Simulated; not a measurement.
# BaCuSi: the cost of one run

Program: an electronic-structure code. Level of theory: DFT PBE, scalar-relativistic, plane waves, PAW. These are calculated values, not measurements.

1 further run of the same task is left out (set aside as unsound or not needed).

## 1. Starting point

Symmetry: P-6m2, No. 187, hexagonal system. The conventional cell has a = 4.074 Å, b = 4.074 Å, c = 4.230 Å, α = 90.00°, β = 90.00°, γ = 120.00°. Ca (site symmetry -6m2) has 6 Si at 3.16 Å and 6 Cu at 3.16 Å as nearest neighbours. Si (site symmetry -6m2) is surrounded by 3 Cu at 2.35 Å and 6 Ca at 3.16 Å. Cu (site symmetry -6m2) has 3 Si at 2.35 Å as nearest neighbours.

Coordinates:

```cif
data_structure
_symmetry_space_group_name_H-M 'P-6m2'
_symmetry_Int_Tables_number 187
_cell_length_a 4.0744
_cell_length_b 4.0744
_cell_length_c 4.2298
_cell_angle_alpha 90.000
_cell_angle_beta 90.000
_cell_angle_gamma 120.000
_cell_volume 60.81
loop_
_atom_site_label
_atom_site_type_symbol
_atom_site_symmetry_multiplicity
_atom_site_Wyckoff_symbol
_atom_site_fract_x
_atom_site_fract_y
_atom_site_fract_z
_atom_site_occupancy
Ca1 Ca 1 c 0.33333 0.66667 0.00000 1
Si1 Si 1 f 0.66667 0.33333 0.50000 1
Cu1 Cu 1 b 0.00000 0.00000 0.50000 1
```

It goes back to an entry of the Materials Project, which need not be the stable form.

This cell was relaxed beforehand with the same method: volume 20.27 Å³/atom, gap on the mesh none (metal).

## 2. The substitution Ca → Ba

The start of BaCuSi: fractional positions of relaxed CaCuSi, cell scaled by 1.063, a guess from tabulated radii.

## 3. A first look at the start (BaCuSi)

input.yaml

```yaml
crystal:
  lattice:
    - [4.3297622973, 0.0, 0.0]
    - [-2.1648811487, 3.7496841418, 0.0]
    - [0.0, 0.0, 4.4948909436]
  atoms:
    - { symbol: Ba, position: [0.3333333333, 0.6666666667, 0.0] }
    - { symbol: Si, position: [0.6666666667, 0.3333333333, 0.5] }
    - { symbol: Cu, position: [0.0, 0.0, 0.5] }
basis:
  ecutwfc: 420
kpoints:
  mp_grid: { grid: [6, 6, 4] }
hamiltonian:
  xc: pbe
scf:
  occupations: { method: gaussian, width: 0.1 }
output:
  forces: true
  stress: true
  eigenvalues: true
```

On the command line:

```
> dft run input.yaml --threads 1 --pin off --max-ram 1331MiB --backend cpu --events-out ev --progress --plain --runs-dir out
```

**Question.** How long does this run take on 1 thread of an Arm CPU, shared host, and how much memory does it need?

About 4.9 s, with a peak of 0.35 GiB.
